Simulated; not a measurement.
# CH9ClO3Si3: molecular dynamics

Purpose: to follow the molecule's vibrations and see whether its bonds hold. The start is relaxed first. Runs: 150 steps of 0.5 fs at constant energy, with velocities drawn for 1000 K; 150 steps of 0.25 fs under a Nosé-Hoover thermostat at 100 K. SMILES of the start: CO[Si](Cl)(O[SiH3])O[SiH3].

Program: an electronic-structure code. Level of theory: RKS revPBE-D4/STO-3G. These are calculated values, not measurements.

## Step 1: The starting structure

Bond lengths (14 of 16 bonds, heavy atoms first): Si1–O2 1.680 Å, O2–C3 1.420 Å, Si1–O7 1.680 Å, O7–Si8 1.680 Å, Si1–Cl12 2.128 Å, Si1–O13 1.679 Å, O13–Si14 1.680 Å, C3–H4 1.110 Å, C3–H5 1.110 Å, C3–H6 1.110 Å, Si8–H9 1.460 Å, Si8–H10 1.460 Å, Si8–H11 1.460 Å, Si14–H15 1.460 Å. Angles (14 of 27 angles, heavy atoms first): Si1–O2–C3 125.0°, O2–Si1–O7 109.4°, O2–Si1–Cl12 109.5°, O2–Si1–O13 109.5°, O7–Si1–Cl12 109.5°, O7–Si1–O13 109.5°, Cl12–Si1–O13 109.5°, Si1–O7–Si8 125.0°, Si1–O13–Si14 125.0°, O2–C3–H4 109.5°, O2–C3–H5 109.5°, O2–C3–H6 109.5°, O7–Si8–H9 109.5°, O7–Si8–H10 109.5°.

As a file:

```xyz
17

Si    0.0000    0.0000    0.0000
O     0.0000    0.0000    1.6800
C    -1.1112   -0.3437    2.4945
H    -1.8140   -0.9775    1.9143
H    -0.7584   -0.9037    3.3856
H    -1.6313    0.5809    2.8212
O     1.5842    0.0000   -0.5594
Si    2.4906   -1.3762   -0.8866
H     1.6598   -2.3521   -1.5857
H     3.6318   -1.0202   -1.7249
H     2.9691   -1.9538    0.3660
Cl   -1.0032    1.7381   -0.7093
O    -0.7913   -1.3709   -0.5594
Si   -1.6730   -2.4329    0.3983
H    -1.2634   -2.2870    1.7920
H    -3.0964   -2.1323    0.2761
H    -1.4264   -3.8036   -0.0398
```

## Step 2: Relaxing the start

input.yaml

```yaml
crystal:
  periodic: [false, false, false]
  atoms:
    - { symbol: Si, position_ang: [0.0, 0.0, 0.0] }
    - { symbol: O, position_ang: [0.0, 0.0, 1.68] }
    - { symbol: C, position_ang: [-1.1112, -0.3437, 2.4945] }
    - { symbol: H, position_ang: [-1.814, -0.9775, 1.9143] }
    - { symbol: H, position_ang: [-0.7584, -0.9037, 3.3856] }
    - { symbol: H, position_ang: [-1.6313, 0.5809, 2.8212] }
    - { symbol: O, position_ang: [1.5842, 0.0, -0.5594] }
    - { symbol: Si, position_ang: [2.4906, -1.3762, -0.8866] }
    - { symbol: H, position_ang: [1.6598, -2.3521, -1.5857] }
    - { symbol: H, position_ang: [3.6318, -1.0202, -1.7249] }
    - { symbol: H, position_ang: [2.9691, -1.9538, 0.366] }
    - { symbol: Cl, position_ang: [-1.0032, 1.7381, -0.7093] }
    - { symbol: O, position_ang: [-0.7913, -1.3709, -0.5594] }
    - { symbol: Si, position_ang: [-1.673, -2.4329, 0.3983] }
    - { symbol: H, position_ang: [-1.2634, -2.287, 1.792] }
    - { symbol: H, position_ang: [-3.0964, -2.1323, 0.2761] }
    - { symbol: H, position_ang: [-1.4264, -3.8036, -0.0398] }
basis:
  gaussian: { orbitals: STO-3G }
hamiltonian:
  xc: revpbe
  dispersion: d4
relax:
  f_tol: 0.02
  max_steps: 40
```

Command:

```console
> dft run input.yaml --threads 1 --pin off --max-ram 2048MiB --backend cpu --events-out ev --progress --plain --runs-dir out
```

Log, shortened:

```text
Warning: RAYON_NUM_THREADS=1 ignored (pool sized by the plan → 1); use --threads N
[...]
Functional definition: revPBE
[...]
892 factors; integrals over basis functions are off by at most 1.2e-5 eV
[...]
mean field -42965.20181849 eV, -1578.9420439696 hartree, gradient 1.7e-5 eV, S^2 0.000000; 0 other end points of the search recorded, 0 dependent functions left out
[...]
reference -42965.20185547 eV, -1578.9420453286 hartree; 49, 49 occupied and 16, 16 virtual orbitals, 892 factors
relax step   1: F+E_penalty+E_count = -42966.71369332 eV  Δ(F+E_penalty+E_count) = +0.000e0 eV  max|allowed force component| = 2.726e0 eV/Å  Δτ_max = 0.0000 Å  (26 SCF iters, accepted)
[...]
relax step  14: F+E_penalty+E_count = -42968.35252698 eV  Δ(F+E_penalty+E_count) = -1.184e-2 eV  max|allowed force component| = 5.937e-2 eV/Å  Δτ_max = 0.0826 Å  (28 SCF iters, accepted)
[...]
relax step  15: F+E_penalty+E_count = -42968.36153825 eV  Δ(F+E_penalty+E_count) = -9.011e-3 eV  max|allowed force component| = 1.019e-1 eV/Å  Δτ_max = 0.0997 Å  (28 SCF iters, accepted)
[...]
896 factors; integrals over basis functions are off by at most 2.3e-5 eV
mean field -42966.90817532 eV, -1579.0047514265 hartree, gradient 1.4e-5 eV, S^2 0.000000; 0 other end points of the search recorded, 0 dependent functions left out
[...]
reference -42966.90821329 eV, -1579.0047528219 hartree; 49, 49 occupied and 16, 16 virtual orbitals, 896 factors
```

## Step 3: More of the same log: start relaxed

Output, continued:

```text
relax step  16: F+E_penalty+E_count = -42968.37195586 eV  Δ(F+E_penalty+E_count) = -1.042e-2 eV  max|allowed force component| = 2.684e-1 eV/Å  Δτ_max = 0.1463 Å  (27 SCF iters, accepted)
these checks for a lower state are left out or cut short: starts, cluster_reference, orbital_swaps, neighbouring_geometries, increment
896 factors; integrals over basis functions are off by at most 2.2e-5 eV
mean field evaluation 128: about -42966.9157 eV, gradient 1.4e-5 eV
mean field -42966.91573573 eV, -1579.0050292667 hartree, gradient 1.4e-5 eV, S^2 0.000000; 0 other end points of the search recorded, 0 dependent functions left out
the calculation of the forces begins
reference -42966.91577359 eV, -1579.0050306579 hartree; 49, 49 occupied and 16, 16 virtual orbitals, 896 factors
relax step  17: F+E_penalty+E_count = -42968.38042480 eV  Δ(F+E_penalty+E_count) = -8.469e-3 eV  max|allowed force component| = 3.210e-1 eV/Å  Δτ_max = 0.1233 Å  (26 SCF iters, accepted)
these checks for a lower state are left out or cut short: starts, cluster_reference, orbital_swaps, neighbouring_geometries, increment
896 factors; integrals over basis functions are off by at most 2.2e-5 eV
mean field -42966.92799316 eV, -1579.0054797189 hartree, gradient 1.3e-5 eV, S^2 0.000000; 0 other end points of the search recorded, 0 dependent functions left out
the calculation of the forces begins
reference -42966.92803059 eV, -1579.0054810943 hartree; 49, 49 occupied and 16, 16 virtual orbitals, 896 factors
relax step  18: F+E_penalty+E_count = -42968.39214177 eV  Δ(F+E_penalty+E_count) = -1.172e-2 eV  max|allowed force component| = 2.975e-1 eV/Å  Δτ_max = 0.0955 Å  (28 SCF iters, accepted)
these checks for a lower state are left out or cut short: starts, cluster_reference, orbital_swaps, neighbouring_geometries, increment
897 factors; integrals over basis functions are off by at most 2.3e-5 eV
mean field -42966.94218628 eV, -1579.0060013064 hartree, gradient 1.6e-5 eV, S^2 0.000000; 0 other end points of the search recorded, 0 dependent functions left out
the calculation of the forces begins
reference -42966.94222372 eV, -1579.0060026822 hartree; 49, 49 occupied and 16, 16 virtual orbitals, 897 factors
relax step  19: F+E_penalty+E_count = -42968.40350029 eV  Δ(F+E_penalty+E_count) = -1.136e-2 eV  max|allowed force component| = 3.339e-1 eV/Å  Δτ_max = 0.1363 Å  (26 SCF iters, accepted)
these checks for a lower state are left out or cut short: starts, cluster_reference, orbital_swaps, neighbouring_geometries, increment
896 factors; integrals over basis functions are off by at most 2.7e-5 eV
mean field -42966.96132191 eV, -1579.0067045279 hartree, gradient 1.4e-5 eV, S^2 0.000000; 0 other end points of the search recorded, 0 dependent functions left out
the calculation of the forces begins
reference -42966.96135973 eV, -1579.0067059177 hartree; 49, 49 occupied and 16, 16 virtual orbitals, 896 factors
relax step  20: F+E_penalty+E_count = -42968.42371246 eV  Δ(F+E_penalty+E_count) = -2.021e-2 eV  max|allowed force component| = 2.038e-1 eV/Å  Δτ_max = 0.1718 Å  (27 SCF iters, accepted)
these checks for a lower state are left out or cut short: starts, cluster_reference, orbital_swaps, neighbouring_geometries, increment
897 factors; integrals over basis functions are off by at most 2.5e-5 eV
mean field -42966.91217039 eV, -1579.0048982427 hartree, gradient 2.7e-5 eV, S^2 0.000000; 0 other end points of the search recorded, 0 dependent functions left out
the calculation of the forces begins
reference -42966.91220791 eV, -1579.0048996216 hartree; 49, 49 occupied and 16, 16 virtual orbitals, 897 factors
relax step  21: F+E_penalty+E_count = -42968.37762467 eV  Δ(F+E_penalty+E_count) = +4.609e-2 eV  max|allowed force component| = 5.622e-1 eV/Å  Δτ_max = 0.1737 Å  (26 SCF iters, rejected (line search))
these checks for a lower state are left out or cut short: starts, cluster_reference, orbital_swaps, neighbouring_geometries, increment
896 factors; integrals over basis functions are off by at most 2.6e-5 eV
mean field evaluation 160: about -42966.9702 eV, gradient 1.8e-1 eV
mean field -42966.97036754 eV, -1579.0070369484 hartree, gradient 1.5e-5 eV, S^2 0.000000; 0 other end points of the search recorded, 0 dependent functions left out
the calculation of the forces begins
reference -42966.97040528 eV, -1579.0070383356 hartree; 49, 49 occupied and 16, 16 virtual orbitals, 896 factors
relax step  22: F+E_penalty+E_count = -42968.43237151 eV  Δ(F+E_penalty+E_count) = -8.659e-3 eV  max|allowed force component| = 6.747e-2 eV/Å  Δτ_max = 0.0868 Å  (28 SCF iters, accepted)
these checks for a lower state are left out or cut short: starts, cluster_reference, orbital_swaps, neighbouring_geometries, increment
896 factors; integrals over basis functions are off by at most 2.7e-5 eV
mean field -42966.97415636 eV, -1579.0071761852 hartree, gradient 1.4e-5 eV, S^2 0.000000; 0 other end points of the search recorded, 0 dependent functions left out
the calculation of the forces begins
reference -42966.97419406 eV, -1579.0071775705 hartree; 49, 49 occupied and 16, 16 virtual orbitals, 896 factors
relax step  23: F+E_penalty+E_count = -42968.43716391 eV  Δ(F+E_penalty+E_count) = -4.792e-3 eV  max|allowed force component| = 6.748e-2 eV/Å  Δτ_max = 0.0976 Å  (27 SCF iters, accepted)
these checks for a lower state are left out or cut short: starts, cluster_reference, orbital_swaps, neighbouring_geometries, increment
896 factors; integrals over basis functions are off by at most 2.8e-5 eV
mean field -42966.97375061 eV, -1579.0071612742 hartree, gradient 1.6e-5 eV, S^2 0.000000; 0 other end points of the search recorded, 0 dependent functions left out
the calculation of the forces begins
reference -42966.97378808 eV, -1579.0071626509 hartree; 49, 49 occupied and 16, 16 virtual orbitals, 896 factors
relax step  24: F+E_penalty+E_count = -42968.43834511 eV  Δ(F+E_penalty+E_count) = -1.181e-3 eV  max|allowed force component| = 9.507e-2 eV/Å  Δτ_max = 0.0948 Å  (27 SCF iters, accepted)
these checks for a lower state are left out or cut short: starts, cluster_reference, orbital_swaps, neighbouring_geometries, increment
897 factors; integrals over basis functions are off by at most 2.8e-5 eV
mean field -42966.97245006 eV, -1579.0071134799 hartree, gradient 1.5e-5 eV, S^2 0.000000; 0 other end points of the search recorded, 0 dependent functions left out
the calculation of the forces begins
reference -42966.97248749 eV, -1579.0071148552 hartree; 49, 49 occupied and 16, 16 virtual orbitals, 897 factors
relax step  25: F+E_penalty+E_count = -42968.44018397 eV  Δ(F+E_penalty+E_count) = -1.839e-3 eV  max|allowed force component| = 5.693e-2 eV/Å  Δτ_max = 0.0217 Å  (29 SCF iters, accepted)
these checks for a lower state are left out or cut short: starts, cluster_reference, orbital_swaps, neighbouring_geometries, increment
895 factors; integrals over basis functions are off by at most 2.9e-5 eV
mean field evaluation 192: about -42966.9775 eV, gradient 1.3e-5 eV
mean field -42966.97753916 eV, -1579.0073005007 hartree, gradient 1.3e-5 eV, S^2 0.000000; 0 other end points of the search recorded, 0 dependent functions left out
the calculation of the forces begins
reference -42966.97757657 eV, -1579.0073018756 hartree; 49, 49 occupied and 16, 16 virtual orbitals, 895 factors
relax step  26: F+E_penalty+E_count = -42968.44031272 eV  Δ(F+E_penalty+E_count) = -1.288e-4 eV  max|allowed force component| = 5.005e-2 eV/Å  Δτ_max = 0.0552 Å  (28 SCF iters, accepted)
these checks for a lower state are left out or cut short: starts, cluster_reference, orbital_swaps, neighbouring_geometries, increment
896 factors; integrals over basis functions are off by at most 2.9e-5 eV
mean field -42966.97502761 eV, -1579.0072082028 hartree, gradient 1.5e-5 eV, S^2 0.000000; 0 other end points of the search recorded, 0 dependent functions left out
the calculation of the forces begins
reference -42966.97506497 eV, -1579.0072095759 hartree; 49, 49 occupied and 16, 16 virtual orbitals, 896 factors
relax step  27: F+E_penalty+E_count = -42968.44104822 eV  Δ(F+E_penalty+E_count) = -7.355e-4 eV  max|allowed force component| = 2.057e-2 eV/Å  Δτ_max = 0.0255 Å  (29 SCF iters, accepted)
these checks for a lower state are left out or cut short: starts, cluster_reference, orbital_swaps, neighbouring_geometries, increment
897 factors; integrals over basis functions are off by at most 2.9e-5 eV
mean field -42966.97496848 eV, -1579.0072060301 hartree, gradient 1.9e-5 eV, S^2 0.000000; 0 other end points of the search recorded, 0 dependent functions left out
the calculation of the forces begins
reference -42966.97500582 eV, -1579.0072074020 hartree; 49, 49 occupied and 16, 16 virtual orbitals, 897 factors
relax step  28: F+E_penalty+E_count = -42968.44119616 eV  Δ(F+E_penalty+E_count) = -1.479e-4 eV  max|allowed force component| = 1.312e-2 eV/Å  Δτ_max = 0.0113 Å  (22 SCF iters, accepted)
897 factors; integrals over basis functions are off by at most 2.9e-5 eV
mean field -42966.97496848 eV, -1579.0072060301 hartree, gradient 1.9e-5 eV, S^2 0.000000; 1 other end points of the search recorded, 0 dependent functions left out
the calculation of the forces begins
reference -42966.97500582 eV, -1579.0072074020 hartree; 49, 49 occupied and 16, 16 virtual orbitals, 897 factors
Total energy: -42968.44123349 eV, -1579.0610902751 hartree
Atom 0 at     0.260040    -0.509857     0.518863 Å, force     0.006039     0.010361     0.013119 eV/Å
Atom 1 at     0.162764    -0.061131     2.176452 Å, force    -0.003329    -0.004683    -0.004965 eV/Å
Atom 2 at    -1.223711     0.177040     2.628691 Å, force    -0.002978    -0.001339     0.003960 eV/Å
Atom 3 at    -1.818044    -0.768142     2.732697 Å, force    -0.000388     0.001387    -0.000235 eV/Å
Atom 4 at    -1.154905     0.644041     3.639007 Å, force    -0.000197     0.001270    -0.000565 eV/Å
Atom 5 at    -1.793293     0.871138     1.959885 Å, force     0.001843    -0.001266    -0.000506 eV/Å
Atom 6 at     1.890854    -0.292403     0.159077 Å, force    -0.006301    -0.002314    -0.006810 eV/Å
Atom 7 at     2.479416    -1.242646    -1.167386 Å, force     0.008706    -0.001890    -0.002395 eV/Å
Atom 8 at     1.592070    -1.206946    -2.329766 Å, force    -0.001200     0.001387     0.002848 eV/Å
Atom 9 at     3.763351    -0.643919    -1.510847 Å, force     0.001781     0.000946    -0.001501 eV/Å
Atom 10 at     2.694276    -2.634718    -0.771767 Å, force    -0.001182     0.000227    -0.001660 eV/Å
Atom 11 at    -1.000785     0.804955    -0.650495 Å, force     0.000060    -0.001603    -0.001230 eV/Å
Atom 12 at    -0.095373    -2.104781     0.089492 Å, force     0.003076    -0.001090    -0.000183 eV/Å
Atom 13 at    -1.671272    -2.757177     0.346097 Å, force    -0.005463    -0.003176     0.000185 eV/Å
Atom 14 at    -1.832567    -3.158165     1.744894 Å, force    -0.000352     0.001572    -0.000266 eV/Å
Atom 15 at    -2.733783    -1.813157     0.002147 Å, force     0.000116    -0.000349    -0.001220 eV/Å
Atom 16 at    -1.752139    -3.939033    -0.504141 Å, force    -0.000230     0.000560     0.001423 eV/Å
Dipole moment:    -0.028886    -0.508469     0.217621 e Å
```

Run time: 3.1 min. Hardware: 1 thread of Arm Neoverse V1, shared host; peak memory 0.17 GiB.

Relaxation path:

| step | energy from step 1 (eV) | largest force component (eV/Å) |
| --- | --- | --- |
| 1 | 0.0000 | 2.7264 |
| 2 | -0.8391 | 1.2782 |
| 3 | -1.2216 | 0.5827 |
| 4 | -1.3798 | 0.7353 |
| 5 | -1.4323 | 0.6389 |
| 6 | -1.4689 | 0.6444 |
| 7 | -1.5126 | 0.1978 |
| 8 | -1.5301 | 0.3020 |
| 9 | -1.5729 | 0.1100 |
| 10 | -1.5898 | 0.3810 |
| 11 | -1.6093 | 0.1308 |
| 12 | -1.6270 | 0.1296 |
| 13x | -1.6171 | 0.3372 |
| 14 | -1.6388 | 0.0594 |
| 15 | -1.6478 | 0.1019 |
| 16 | -1.6583 | 0.2684 |
| 17 | -1.6667 | 0.3210 |
| 18 | -1.6784 | 0.2975 |
| 19 | -1.6898 | 0.3339 |
| 20 | -1.7100 | 0.2038 |
| 21x | -1.6639 | 0.5622 |
| 22 | -1.7187 | 0.0675 |
| 23 | -1.7235 | 0.0675 |
| 24 | -1.7247 | 0.0951 |
| 25 | -1.7265 | 0.0569 |
| 26 | -1.7266 | 0.0501 |
| 27 | -1.7274 | 0.0206 |
| 28 | -1.7275 | 0.0131 |

Step 1 is the start. 2 steps were tried and not accepted (marked x).

After: Bond lengths (14 of 16 bonds, heavy atoms first): Si1–O2 1.720 Å, O2–C3 1.478 Å, Si1–O7 1.684 Å, O7–Si8 1.735 Å, Si1–Cl12 2.165 Å, Si1–O13 1.690 Å, O13–Si14 1.725 Å, C3–H4 1.121 Å, C3–H5 1.115 Å, C3–H6 1.120 Å, Si8–H9 1.463 Å, Si8–H10 1.458 Å, Si8–H11 1.463 Å, Si14–H15 1.464 Å. Angles (14 of 27 angles, heavy atoms first): Si1–O2–C3 113.0°, O2–Si1–O7 103.1°, O2–Si1–Cl12 109.2°, O2–Si1–O13 118.6°, O7–Si1–Cl12 111.7°, O7–Si1–O13 105.7°, Cl12–Si1–O13 108.3°, Si1–O7–Si8 114.9°, Si1–O13–Si14 120.8°, O2–C3–H4 112.9°, O2–C3–H5 106.7°, O2–C3–H6 113.2°, O7–Si8–H9 112.9°, O7–Si8–H10 104.7°.

## Step 4: Run 1

150 steps of 0.5 fs at constant energy, with velocities drawn for 1000 K, from the relaxed start. H is given a mass of 3.016 u.

input.yaml

```yaml
crystal:
  periodic: [false, false, false]
  atoms:
    - { symbol: Si, position_ang: [0.26004, -0.509857, 0.518863] }
    - { symbol: O, position_ang: [0.162764, -0.061131, 2.176452] }
    - { symbol: C, position_ang: [-1.223711, 0.17704, 2.628691] }
    - { symbol: H, position_ang: [-1.818044, -0.768142, 2.732697] }
    - { symbol: H, position_ang: [-1.154905, 0.644041, 3.639007] }
    - { symbol: H, position_ang: [-1.793293, 0.871138, 1.959885] }
    - { symbol: O, position_ang: [1.890854, -0.292403, 0.159077] }
    - { symbol: Si, position_ang: [2.479416, -1.242646, -1.167386] }
    - { symbol: H, position_ang: [1.59207, -1.206946, -2.329766] }
    - { symbol: H, position_ang: [3.763351, -0.643919, -1.510847] }
    - { symbol: H, position_ang: [2.694276, -2.634718, -0.771767] }
    - { symbol: Cl, position_ang: [-1.000785, 0.804955, -0.650495] }
    - { symbol: O, position_ang: [-0.095373, -2.104781, 0.089492] }
    - { symbol: Si, position_ang: [-1.671272, -2.757177, 0.346097] }
    - { symbol: H, position_ang: [-1.832567, -3.158165, 1.744894] }
    - { symbol: H, position_ang: [-2.733783, -1.813157, 0.002147] }
    - { symbol: H, position_ang: [-1.752139, -3.939033, -0.504141] }
basis:
  gaussian: { orbitals: STO-3G }
hamiltonian:
  xc: revpbe
  dispersion: d4
md:
  timestep: 0.5
  n_steps: 150
  ensemble: nve
  temperature: 1000.0
  initial_velocities: maxwell_boltzmann
  seed: 182154
  masses: [{ species: H, mass: 3.016 }]
```

Command:

```console
> dft run input.yaml --threads 1 --pin off --max-ram 2048MiB --backend cpu --events-out ev --progress --plain --runs-dir out
```

Log, shortened:

```text
Warning: RAYON_NUM_THREADS=1 ignored (pool sized by the plan → 1); use --threads N
[...]
Functional definition: revPBE
[...]
900 factors; integrals over basis functions are off by at most 9.1e-6 eV
[...]
mean field -42966.97499210 eV, -1579.0072068980 hartree, gradient 6.1e-5 eV, S^2 0.000000; 0 other end points of the search recorded, 0 dependent functions left out
[...]
md step    54: t =    27.00 fs  T =   579.7 K  F+E_penalty+E_count = -42967.62334828 eV  E_kin = 1.123961 eV  conserved = -42966.49938741 eV  (27 SCF iters, 3 dispersion substeps)
[...]
md step    72: t =    36.00 fs  T =   445.2 K  F+E_penalty+E_count = -42967.36172671 eV  E_kin = 0.863210 eV  conserved = -42966.49851663 eV  (27 SCF iters, 3 dispersion substeps)
md step    73: t =    36.50 fs  T =   420.2 K  F+E_penalty+E_count = -42967.31331651 eV  E_kin = 0.814782 eV  conserved = -42966.49853408 eV  (30 SCF iters, 3 dispersion substeps)
```

## Step 5: The log goes on: dynamics from the start

Output, continued, shortened:

```text
md step    74: t =    37.00 fs  T =   403.7 K  F+E_penalty+E_count = -42967.28153611 eV  E_kin = 0.782740 eV  conserved = -42966.49879642 eV  (29 SCF iters, 3 dispersion substeps)
[...]
md step    93: t =    46.50 fs  T =   501.9 K  F+E_penalty+E_count = -42967.47239764 eV  E_kin = 0.973185 eV  conserved = -42966.49921311 eV  (29 SCF iters, 3 dispersion substeps)
[...]
Atom 13 at    -1.842138    -2.867050     0.363949 Å, force    -1.176348    -1.581572     0.484661 eV/Å
Atom 14 at    -1.708199    -3.391109     1.850695 Å, force    -0.383437     1.034254    -1.876468 eV/Å
Atom 15 at    -3.165972    -2.110233     0.035750 Å, force     1.623212    -0.644005     0.674060 eV/Å
Atom 16 at    -1.842094    -4.110926    -0.493359 Å, force    -0.125283     0.873990     0.631401 eV/Å
Dipole moment:     0.110657    -0.331120     0.163489 e Å
```

It took 16 min on 1 thread of Arm Neoverse V1, shared host; peak memory 0.13 GiB.

## Step 6: What the atoms did

One step in 11; energies are changes from step 0:

| time (fs) | T (K) | potential energy change (meV/atom) | total energy change (meV/atom) |
| --- | --- | --- | --- |
| 0.0 | 1000 | 0.0 | 0.00 |
| 5.5 | 534 | 53.4 | 0.24 |
| 11.0 | 497 | 57.5 | 0.16 |
| 16.5 | 504 | 56.6 | 0.11 |
| 22.0 | 626 | 42.8 | 0.13 |
| 27.5 | 546 | 51.9 | 0.20 |
| 33.0 | 629 | 42.3 | 0.05 |
| 38.5 | 382 | 70.6 | 0.16 |
| 44.0 | 405 | 68.0 | 0.19 |
| 49.5 | 575 | 48.5 | 0.08 |
| 55.0 | 604 | 45.3 | 0.09 |
| 60.5 | 368 | 72.3 | 0.23 |
| 66.0 | 452 | 62.6 | 0.07 |
| 71.5 | 407 | 67.8 | 0.14 |
| 75.0 | 461 | 61.7 | 0.19 |

time (fs), T (K) and a bar:
```
      0.0       1000 ##############################
      3.5        655 ###############
      6.5        535 ##########
     10.0        541 ###########
     13.0        428 ######
     16.5        504 #########
     19.5        465 #######
     23.0        680 ################
     26.0        642 ###############
     29.5        479 ########
     32.5        625 ##############
     36.0        445 ######
     39.0        377 ####
     42.5        375 ####
     45.5        455 #######
     49.0        585 ############
     52.0        432 ######
     55.5        637 ###############
     58.5        556 ###########
     62.0        292 
     65.0        413 #####
     68.5        344 ##
     71.5        407 #####
     75.0        461 #######
```

[end of part 1 of 2]
